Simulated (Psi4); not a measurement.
**SiCNClF2 (SMILES N#C[Si](F)(F)Cl) at SVWN5/cc-pVDZ**

What is the energy change on altering one bond length of SiCNClF2 at SVWN5/cc-pVDZ? The job is set up through a Python script.

The results are computed with Psi4 1.11.

5 further runs of the same task are left out: 4 that didn't finish, 1 set aside as unsound or not needed.

### 1 The system as given

SiCNClF2 has 6 atoms, charge 0, and is taken as a singlet. As SMILES, `N#C[Si](F)(F)Cl`. Geometry: relaxed at PBE0-D4/def2-TZVP.

Bond lengths: N1–C2 1.150 Å, C2–Si3 1.827 Å, Si3–F4 1.567 Å, Si3–F5 1.567 Å, Si3–Cl6 1.998 Å. Angles: N1–C2–Si3 179.1°, C2–Si3–F4 108.2°, C2–Si3–F5 108.2°, C2–Si3–Cl6 110.3°, F4–Si3–F5 108.8°, F4–Si3–Cl6 110.6°, F5–Si3–Cl6 110.6°.

### 2 Energy and gradient at SVWN5/cc-pVDZ

File cclf2nsi.xyz:

```xyz
6
CClF2NSi
N      1.925400    -1.092200     1.077400
C      1.030100    -0.609300     0.540000
Si    -0.394400     0.176700    -0.290300
F     -1.487900    -0.920300    -0.527700
F      0.087600     0.719200    -1.679000
Cl    -1.118900     1.661900     0.833400
```

File run.py:

```python
import psi4

psi4.set_memory(2200000000)
psi4.set_num_threads(1)
psi4.set_output_file('run.log', False)

with open('cclf2nsi.xyz') as f:
    atoms = ''.join(f.readlines()[2:])
mol = psi4.geometry('0 1\n' + atoms + 'symmetry c1\nno_reorient\nno_com')

psi4.set_options({
    'basis': 'cc-pVDZ',
    'puream': True,
    'e_convergence': 1e-09,
    'd_convergence': 1e-08,
    'scf_type': 'pk',
    'dft_radial_points': 99,
    'dft_spherical_points': 590,
})

E, wfn = psi4.gradient("scf", dft_functional={"name": "SVWN5", "x_functionals": {"LDA_X": {}}, "c_functionals": {"LDA_C_VWN": {}}}, return_wfn=True)
psi4.oeprop(wfn, "DIPOLE", "MULLIKEN_CHARGES", "MAYER_INDICES", title="SCF")
print('gradient / Eh bohr^-1')
print(E.np.round(6))
print(f'energy = {wfn.energy():.10f} Eh')
```

On the command line:

```console
python run.py
```

run.log (excerpt; [...] marks lines left out):

```text
[...]
  Running in c1 symmetry.
[...]
  Nuclear repulsion =  351.977762816507550
[...]
  Multiplicity = 1
[...]
  Nalpha       = 31
  Nbeta        = 31
[...]
    Number of basis functions: 92
[...]
   @RKS iter   1: -1037.51316187831867   -1.30741e-01   7.08657e-03 ADIIS/DIIS
[...]
   @RKS iter  13: -1037.71225706655059   -2.95586e-12   9.81759e-09 DIIS
[...]
    Orbital Energies [Eh]
    ---------------------
    Doubly Occupied:
       1A   -100.352839     2A    -65.288267     3A    -24.146312
       4A    -24.146275     5A    -13.904517     6A     -9.841887
       7A     -9.183951     8A     -7.041597     9A     -7.034010
      10A     -7.033975    11A     -5.176159    12A     -3.619304
      13A     -3.618330    14A     -3.616255    15A     -1.148195
      16A     -1.126899    17A     -0.856075    18A     -0.809397
      19A     -0.585718    20A     -0.503670    21A     -0.486249
      22A     -0.467346    23A     -0.426872    24A     -0.420379
      25A     -0.408865    26A     -0.397481    27A     -0.357167
      28A     -0.349050    29A     -0.337829    30A     -0.337039
      31A     -0.330697
[...]
  @RKS Final Energy: -1037.71225706655059
   => Energetics <=
    Nuclear Repulsion Energy =            351.9777628165075498
    One-Electron Energy =               -2139.8050409436627888
    Two-Electron Energy =                 827.8854890572342811
    DFT Exchange-Correlation Energy =     -77.7704679966295203
    Empirical Dispersion Energy =           0.0000000000000000
    VV10 Nonlocal Energy =                  0.0000000000000000
    Total Energy =                      -1037.7122570665505918
[...]
  -Total Gradient:
     Atom            X                  Y                   Z
    ------   -----------------  -----------------  -----------------
       1       -0.035656056323     0.019297340890    -0.021314328278
       2        0.034207014105    -0.018709268174     0.020180796391
       3       -0.018664019707    -0.005253420051    -0.033236501893
       4        0.027760602995     0.027206229507     0.005797020812
       5       -0.011891199340    -0.014057413524     0.034840766932
       6        0.004223117653    -0.008438663272    -0.006232064202
[...]
 Multipole Moments:
 ------------------------------------------------------------------------------------
     Multipole            Electronic (a.u.)      Nuclear  (a.u.)        Total (a.u.)
 ------------------------------------------------------------------------------------
 L = 1.  Multiply by 2.5417464519 to convert [e a0] to [Debye]
 Dipole X            :         32.4807596          -33.0460187           -0.5652591
 Dipole Y            :        -32.8433251           33.2875257            0.4442006
 Dipole Z            :         -2.0786481            1.9371583           -0.1414898
 Magnitude           :                                                    0.7327015
[...]
  Mulliken Charges: (a.u.)
   Center  Symbol    Alpha    Beta     Spin     Total
       1     N     3.50775  3.50775  0.00000 -0.01549
       2     C     3.07164  3.07164  0.00000 -0.14327
       3    SI     6.71022  6.71022  0.00000  0.57957
       4     F     4.58534  4.58534  0.00000 -0.17069
       5     F     4.58531  4.58531  0.00000 -0.17062
       6    CL     8.53975  8.53975  0.00000 -0.07950
   Total alpha = 31.00000, Total beta = 31.00000, Total charge =  0.00000
  Mayer Bond Indices:
[...]
```

On the terminal:

```text
gradient / Eh bohr^-1
[[-0.035656  0.019297 -0.021314]
 [ 0.034207 -0.018709  0.020181]
 [-0.018664 -0.005253 -0.033237]
 [ 0.027761  0.027206  0.005797]
 [-0.011891 -0.014057  0.034841]
 [ 0.004223 -0.008439 -0.006232]]
energy = -1037.7122570666 Eh
```

It took 38 s on 1 thread of Intel Xeon 6975P-C (Granite Rapids), shared host; peak memory 0.62 GiB.

### 3 The distorted shape at the same level

File calc.py:

```python
import psi4

psi4.set_memory(2200000000)
psi4.set_num_threads(1)
psi4.core.set_output_file('psi4.out', False)

m = psi4.geometry("""
0 1
N      1.539796    -1.526205     2.188372
C      0.644496    -1.043305     1.650972
Si    -0.780004    -0.257305     0.820672
F     -1.873504    -1.354305     0.583272
F      0.087600     0.719200    -1.679000
Cl    -1.504504     1.227895     1.944372
symmetry c1
no_reorient
no_com
""")

psi4.set_options({
    'basis': 'cc-pVDZ',
    'puream': True,
    'e_convergence': 1e-09,
    'd_convergence': 1e-08,
    'scf_type': 'pk',
    'dft_radial_points': 99,
    'dft_spherical_points': 590,
})

energy_value, wavefunction = psi4.gradient("scf", dft_functional={"name": "SVWN5", "x_functionals": {"LDA_X": {}}, "c_functionals": {"LDA_C_VWN": {}}}, return_wfn=True)
psi4.oeprop(wavefunction, "WIBERG_LOWDIN_INDICES", "MULLIKEN_CHARGES", "MAYER_INDICES", title="SCF")
print('gradient / Eh bohr^-1')
print(energy_value.np.round(6))
print(f'energy = {wavefunction.energy():.10f} Eh')
```

On the command line:

```console
python calc.py
```

psi4.out (excerpt; [...] marks lines left out):

```text
[...]
  Running in c1 symmetry.
[...]
  Nuclear repulsion =  316.171380276584557
[...]
  Multiplicity = 1
[...]
  Nalpha       = 31
  Nbeta        = 31
[...]
    Number of basis functions: 92
[...]
   @RKS iter   1: -1037.18752455601680   -2.04673e-01   8.80759e-03 DIIS/ADIIS
[...]
   @RKS iter  20: -1037.52548055800298   -2.27374e-12   2.90492e-09 DIIS
[...]
  @RKS Final Energy: -1037.52548055800298
   => Energetics <=
    Nuclear Repulsion Energy =            316.1713802765845571
    One-Electron Energy =               -2068.0111406972805526
    Two-Electron Energy =                 791.8837781207519129
    DFT Exchange-Correlation Energy =     -77.5694982580590278
    Empirical Dispersion Energy =           0.0000000000000000
    VV10 Nonlocal Energy =                  0.0000000000000000
    Total Energy =                      -1037.5254805580029824
[...]
 Multipole Moments:
 ------------------------------------------------------------------------------------
     Multipole            Electronic (a.u.)      Nuclear  (a.u.)        Total (a.u.)
 ------------------------------------------------------------------------------------
 L = 1.  Multiply by 2.5417464519 to convert [e a0] to [Debye]
 Dipole X            :         70.7342131          -71.6663742           -0.9321611
 Dipole Y            :         10.1767219          -10.1804554           -0.0037335
 Dipole Z            :       -111.9086510          113.2070973            1.2984463
 Magnitude           :                                                    1.5984058
[...]
  -Total Gradient:
     Atom            X                  Y                   Z
    ------   -----------------  -----------------  -----------------
       1       -0.038523739671     0.020937986465    -0.023292399148
       2        0.037246061128    -0.023084647681     0.028374895551
       3       -0.045025901229    -0.036563905800     0.036761907910
       4        0.026021149118     0.025898936958     0.012022473247
       5        0.018786684716     0.021070618039    -0.053721621493
       6        0.001488237864    -0.008261515677    -0.000161788969
[...]
```

Standard output:

```text
gradient / Eh bohr^-1
[[-0.038524  0.020938 -0.023292]
 [ 0.037246 -0.023085  0.028375]
 [-0.045026 -0.036564  0.036762]
 [ 0.026021  0.025899  0.012022]
 [ 0.018787  0.021071 -0.053722]
 [ 0.001488 -0.008262 -0.000162]]
energy = -1037.5254805580 Eh
```

It took 35 s on 1 thread of Intel Xeon 6975P-C (Granite Rapids), shared host; peak memory 0.61 GiB.

### 4 Outcome

Level: SVWN5/cc-pVDZ.

| quantity | value |
| --- | --- |
| first shape: total energy | -1037.71226 Eh |
| first shape: dipole moment | 1.86 D |
| first shape: HOMO energy | -9.00 eV |
| first shape: LUMO energy | -2.36 eV |
| first shape: HOMO–LUMO gap | 6.64 eV |
| first shape: largest force on an atom | 2.355 eV/Å |
| distorted shape: total energy | -1037.52548 Eh |
| distorted shape: dipole moment | 4.06 D |
| distorted shape: HOMO energy | -6.56 eV |
| distorted shape: LUMO energy | -5.72 eV |
| distorted shape: HOMO–LUMO gap | 0.84 eV |
| distorted shape: largest force on an atom | 3.531 eV/Å |
| energy change with the Si3–F5 bond stretched from 1.567 to 2.820 Å | 5.082 eV |

**Reading.** One bond (distorted shape) is far stretched, which a spin-restricted single reference describes badly; a broken-symmetry solution may lie lower. With the Si3–F5 bond stretched from 1.567 to 2.820 Å the energy rises by 5.08 eV (490 kJ/mol). The first shape isn't relaxed at this level, so the change isn't measured from a minimum. A restricted reference can't describe the breaking bond well at this length. The largest force (first shape) is 2.36 eV/Å: the shape isn't a stationary point for this species at this level. Mulliken charges (first shape) run from -0.17 on F4 to +0.58 on Si3; they depend strongly on the basis.
